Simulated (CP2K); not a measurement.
# GFN2-xTB run of CH6B2ClN (SMILES CNBBCl)

What is the energy change on altering one bond length of CH6B2ClN at GFN2-xTB? 

The results are computed with CP2K 2026.2.

4 further runs of the same task are left out: 4 set aside as unsound or not needed.

### Step 1. Starting point

CH6B2ClN has 11 atoms, charge 0, and is taken as a singlet. As SMILES, `CNBBCl`. Geometry: relaxed at GFN2-xTB. This is one conformer, not always the lowest.

Bond lengths: C1–N2 1.446 Å, N2–B3 1.380 Å, B3–B4 1.670 Å, B4–Cl5 1.711 Å, C1–H6 1.094 Å, C1–H7 1.088 Å, C1–H8 1.094 Å, N2–H9 1.011 Å, B3–H10 1.181 Å, B4–H11 1.183 Å. Some angles: C1–N2–B3 127.5°, N2–B3–B4 124.3°, B3–B4–Cl5 122.4°, C1–N2–H9 111.3°, B3–N2–H9 121.2°, N2–C1–H6 110.9°, N2–C1–H7 109.4°, N2–C1–H8 110.9°, N2–B3–H10 115.2°, B4–B3–H10 120.5°.

### Step 2. Energy and forces at GFN2-xTB

Input file molecule.inp:

```
&FORCE_EVAL
    METHOD QS
    &DFT
        &QS
            METHOD XTB
            EPS_DEFAULT 1.0E-10
            &XTB
                GFN_TYPE TBLITE
                &TBLITE
                    METHOD GFN2
                &END
                CHECK_ATOMIC_CHARGES F
            &END
        &END
        &POISSON
            PERIODIC NONE
            POISSON_SOLVER ANALYTIC
        &END
        &SCF
            SCF_GUESS ATOMIC
            EPS_SCF 1.0E-07
            MAX_SCF 150
            ADDED_MOS 4
            &DIAGONALIZATION
                ALGORITHM STANDARD
            &END
            &MIXING
                METHOD DIRECT_P_MIXING
                ALPHA 0.4
            &END
            &SMEAR ON
                METHOD FERMI_DIRAC
                ELECTRONIC_TEMPERATURE [K] 300
            &END
        &END
        &PRINT
            &MOMENTS
                PERIODIC F
                REFERENCE COM
                MAX_MOMENT 1
            &END
            &MO ON
                ENERGIES T
                OCCUPATION_NUMBERS T
                NDIGITS 6
                &EACH
                    QS_SCF 0
                &END
                ADD_LAST NUMERIC
            &END
            &HIRSHFELD OFF
            &END
        &END
    &END
    &SUBSYS
        &CELL
            ABC 19.7 18.2 20.6
            PERIODIC NONE
        &END
        &COORD
            C      8.548125     9.119715    11.914155
            N      9.922625     9.497255    11.673005
            B     10.587785     9.522725    10.463625
            B      9.905045     9.083135     9.003825
            Cl     9.102405    10.205325     7.992635
            H      7.984925     9.952735    12.344515
            H      8.082635     8.831945    10.973625
            H      8.492135     8.275455    12.607365
            H     10.386285     9.764625    12.530725
            H     11.715075     9.870965    10.516725
            H      9.975085     7.994675     8.545125
        &END
    &END
    &PRINT
        &FORCES ON
        &END
    &END
&END
&GLOBAL
    PROJECT_NAME molecule
    RUN_TYPE ENERGY_FORCE
    PRINT_LEVEL MEDIUM
&END
```

Started as:

```console
$ OMP_NUM_THREADS=1 cp2k.psmp -i molecule.inp -o molecule.out
```

What it wrote:

```text
CP2K| version string:                                       CP2K version 2026.2
[...]
 GLOBAL| Method name                                                        CP2K
[...]
 GLOBAL| Run type                                                   ENERGY_FORCE
[...]
                             - Atoms:                                         11
[...]
                             - Spherical basis functions:                     31
[...]
 Number of electrons:                                                         28
[...]
  *** SCF run converged in    19 steps ***
[...]
  Fermi energy:                                                -0.27725948991292
[...]
 TB_DIPOLE| Moment [Debye]          0.03675208      -0.82553287       2.93031177
 TB_DIPOLE| Derivative [a.u.]       0.00000000       0.00000000       0.00000000
[...]
 ENERGY| Total FORCE_EVAL ( QS ) energy [hartree]            -15.177219031046970
 FORCES| Atomic forces [hartree/bohr]
 FORCES|   Atom     x               y               z               |f|
 FORCES|      1 -2.75508439E-05 -3.79748611E-06  3.11102631E-05   4.17291070E-05
 FORCES|      2  6.77658468E-06  9.96988144E-06 -2.38645670E-05   2.67364582E-05
 FORCES|      3 -4.00663209E-05 -4.79476118E-05 -1.57653065E-05   6.44424428E-05
 FORCES|      4 -4.09046352E-05 -9.73740749E-05 -4.59909550E-06   1.05716845E-04
 FORCES|      5  2.08584111E-05 -2.63801842E-05  3.15370166E-05   4.61039136E-05
 FORCES|      6  1.74792443E-05 -8.95015768E-06  1.31443854E-05   2.36305770E-05
 FORCES|      7 -1.34364428E-05  1.26963506E-05  1.75226731E-05   2.54711481E-05
 FORCES|      8  6.29478578E-07  1.83431669E-05 -2.12499206E-05   2.80789448E-05
 FORCES|      9 -3.26726272E-06  2.54600266E-05 -3.94791253E-06   2.59706368E-05
 FORCES|     10  2.57906735E-05  1.66625713E-06  2.76883419E-06   2.59923392E-05
 FORCES|     11  5.36911133E-05  1.16313832E-04 -2.66563702E-05   1.30851845E-04
 FORCES| Sum    -8.82811619E-17  8.50014503E-17 -1.69542115E-17
 FORCES| Total atomic force                                       1.23718452E-16
[...]
```

It took 0.84 s on 1 thread of Intel Xeon 6975P-C (Granite Rapids), shared host; peak memory 0.19 GiB.

### Step 3. The distorted shape

Input file run.inp:

```
&GLOBAL
    PROJECT_NAME run
    RUN_TYPE ENERGY_FORCE
    PRINT_LEVEL MEDIUM
&END

&FORCE_EVAL
    METHOD Quickstep
    &DFT
        CHARGE 0
        MULTIPLICITY 1
        &QS
            METHOD XTB
            EPS_DEFAULT 1.0E-10
            &XTB
                GFN_TYPE TBLITE
                &TBLITE
                    METHOD GFN2
                &END
                CHECK_ATOMIC_CHARGES F
            &END
        &END
        &POISSON
            PERIODIC NONE
            POISSON_SOLVER ANALYTIC
        &END
        &SCF
            SCF_GUESS ATOMIC
            EPS_SCF 1.0E-07
            MAX_SCF 150
            ADDED_MOS 4
            &DIAGONALIZATION
                ALGORITHM STANDARD
            &END
            &MIXING
                METHOD DIRECT_P_MIXING
                ALPHA 0.4
            &END
            &SMEAR ON
                METHOD FERMI_DIRAC
                ELECTRONIC_TEMPERATURE [K] 300
            &END
        &END
        &PRINT
            &MOMENTS
                PERIODIC F
                REFERENCE COM
                MAX_MOMENT 1
            &END
            &MO ON
                ENERGIES T
                OCCUPATION_NUMBERS T
                NDIGITS 6
                &EACH
                    QS_SCF 0
                &END
                ADD_LAST NUMERIC
            &END
            &HIRSHFELD OFF
            &END
        &END
    &END
    &SUBSYS
        &CELL
            ABC [angstrom] 19.7 18.4 20.6
            PERIODIC NONE
        &END
        &COORD
            C      8.548125     9.328566    11.914155
            N      9.922625     9.706106    11.673005
            B     10.587785     9.731576    10.463625
            B      9.905045     9.291986     9.003825
            Cl     9.102405    10.414176     7.992635
            H      7.984925    10.161586    12.344515
            H      8.082635     9.040796    10.973625
            H      8.492135     8.484306    12.607365
            H     10.386285     9.973476    12.530725
            H     11.715075    10.079816    10.516725
            H      9.989094     7.985823     8.453380
        &END
    &END
    &PRINT
        &FORCES ON
        &END
    &END
&END
```

Started as:

```console
$ OMP_NUM_THREADS=1 cp2k.psmp run.inp > run.out
```

What it wrote:

```text
CP2K| version string:                                       CP2K version 2026.2
[...]
 GLOBAL| Method name                                                        CP2K
[...]
 GLOBAL| Run type                                                   ENERGY_FORCE
[...]
                             - Atoms:                                         11
[...]
                             - Spherical basis functions:                     31
[...]
 Number of electrons:                                                         28
[...]
  *** SCF run converged in    20 steps ***
[...]
  Fermi energy:                                                -0.28125462189605
[...]
 TB_DIPOLE| Moment [Debye]         -0.02980500      -0.34681783       3.13377022
 TB_DIPOLE| Derivative [a.u.]       0.00000000       0.00000000       0.00000000
[...]
 ENERGY| Total FORCE_EVAL ( QS ) energy [hartree]            -15.163593775805200
 FORCES| Atomic forces [hartree/bohr]
 FORCES|   Atom     x               y               z               |f|
 FORCES|      1 -8.77937238E-05 -1.93384903E-04  1.35481339E-05   2.12812148E-04
 FORCES|      2 -2.61049677E-04  2.15100819E-04 -5.77868201E-04   6.69587152E-04
 FORCES|      3  3.85242553E-04 -3.56052101E-03 -1.03237463E-03   3.72713282E-03
 FORCES|      4 -4.36274666E-04 -3.27012901E-02 -1.87073633E-02   3.76766526E-02
 FORCES|      5  3.42693507E-03 -6.74825440E-03  3.16809115E-03   8.20485362E-03
 FORCES|      6  7.01057501E-05  2.13988218E-05  5.25500552E-05   9.01899888E-05
 FORCES|      7  8.18113715E-05 -1.03602247E-04 -1.16956468E-06   1.32014749E-04
 FORCES|      8  3.45209478E-05  8.26629063E-05 -7.56414052E-05   1.17245359E-04
 FORCES|      9 -1.89932746E-05  2.86913346E-04 -1.27151358E-04   3.14400191E-04
 FORCES|     10 -3.26834316E-04  2.21195252E-04 -2.56137808E-04   4.70483354E-04
 FORCES|     11 -2.86767003E-03  4.24797815E-02  1.75435170E-02   4.60492167E-02
 FORCES| Sum    -1.08853898E-16 -1.24900090E-16  1.97758476E-16
 FORCES| Total atomic force                                       2.57987633E-16
[...]
```

It took 0.86 s on 1 thread of Intel Xeon 6975P-C (Granite Rapids), shared host; peak memory 0.19 GiB.

### Step 4. Outcome

Level: GFN2-xTB.

| quantity | value |
| --- | --- |
| first shape: total energy | -15.17722 Eh |
| first shape: dipole moment (from atomic charges alone) | 3.04 D |
| first shape: HOMO energy | -9.97 eV |
| first shape: LUMO energy | -6.65 eV |
| first shape: HOMO–LUMO gap | 3.32 eV |
| first shape: largest force on an atom | 0.007 eV/Å |
| distorted shape: total energy | -15.16359 Eh |
| distorted shape: dipole moment (from atomic charges alone) | 3.15 D |
| distorted shape: HOMO energy | -10.08 eV |
| distorted shape: LUMO energy | -6.76 eV |
| distorted shape: HOMO–LUMO gap | 3.32 eV |
| distorted shape: largest force on an atom | 2.368 eV/Å |
| energy change with the B4–H11 bond stretched from 1.183 to 1.420 Å | 0.371 eV |

With the B4–H11 bond stretched from 1.183 to 1.420 Å the energy rises by 0.37 eV (8.5 kcal/mol). The dipole (first shape) comes from point charges on the atoms alone, without atomic dipoles, so it is partial. The dipole (distorted shape) comes from point charges on the atoms alone, without atomic dipoles, so it is partial.
